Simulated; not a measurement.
Predict the output of the script below (unnamed code's Python interface).

Script `ip_ch6alcl2p.py`:
```python
"""Removing and adding an electron on CH6AlCl2P at fixed geometry."""

import dft as az

BASIS_SET = "def2-SVPD"
XC = "PBE"
DISPERSION = "d4"


def single_point(molecule, charge=0, unpaired=0):
    calc = (
        molecule.calculation()
        .basis(gaussian=BASIS_SET)
        .functional(XC, dispersion=DISPERSION)
        .accuracy("medium")
    )
    if charge:
        calc = calc.charge(charge)
    if unpaired:
        calc = calc.spin("collinear", total=unpaired)
    report = calc.run().report
    if report["published_state_doubts"]:
        print("  doubts:", report["published_state_doubts"])
    return report["free_energy_ev"]

geometry_ang = [
    ("C", (-1.4561, 0.4509, 0.8026)),
    ("Al", (-0.192, 0.3646, -0.6968)),
    ("P", (1.5682, -0.8787, -0.0282)),
    ("Cl", (-1.0656, -0.5886, -2.4443)),
    ("Cl", (0.497, 2.3871, -1.2696)),
    ("H", (-1.8454, -0.5065, 1.0683)),
    ("H", (-2.3473, 1.1037, 0.4665)),
    ("H", (-0.9862, 0.9961, 1.6598)),
    ("H", (1.4025, -1.2779, 1.3577)),
    ("H", (2.7729, -0.0997, -0.0698)),
    ("H", (1.7175, -2.008, -0.8256)),
]
mol = az.Crystal.molecule()
for symbol, xyz in geometry_ang:
    mol = mol.atom(symbol, xyz)

# delta-SCF style differences, no relaxation
parent = single_point(mol, 0, 0)
cation = single_point(mol, 1, 1)
print(f"E(N)   = {parent:.5f} eV")
print(f"E(N-1) = {cation:.5f} eV  (1 unpaired)")
print(f"vertical ionisation energy {cation - parent:.3f} eV")
anion = single_point(mol, -1, 1)
print(f"E(N+1) = {anion:.5f} eV  (1 unpaired)")
print(f"vertical electron affinity {parent - anion:.3f} eV" + ("" if anion < parent else " (unbound in this basis)"))
print(f"fundamental gap IP - EA = {cation + anion - 2 * parent:.3f} eV")
```

Output of `python ip_ch6alcl2p.py`:
```text
E(N)   = -42036.62591 eV
E(N-1) = -42027.53779 eV  (1 unpaired)
vertical ionisation energy 9.088 eV
E(N+1) = -42036.65990 eV  (1 unpaired)
vertical electron affinity 0.034 eV
fundamental gap IP - EA = 9.054 eV
```

At this unrelaxed geometry removing an electron costs 9.09 eV and adding one releases 0.03 eV.

The settings weren't tested for convergence. The geometry is a force-field or estimated start, not a minimum of this method, and the basis set is short of its limit. All parts are taken at fixed geometry, without zero-point energy. At an unrelaxed start these energies can be a whole eV from those at the minimum, and a small affinity can change sign. Run time: 100 s on 1 thread of Arm Neoverse V2, with other jobs on the host, peak memory 0.61 GiB.
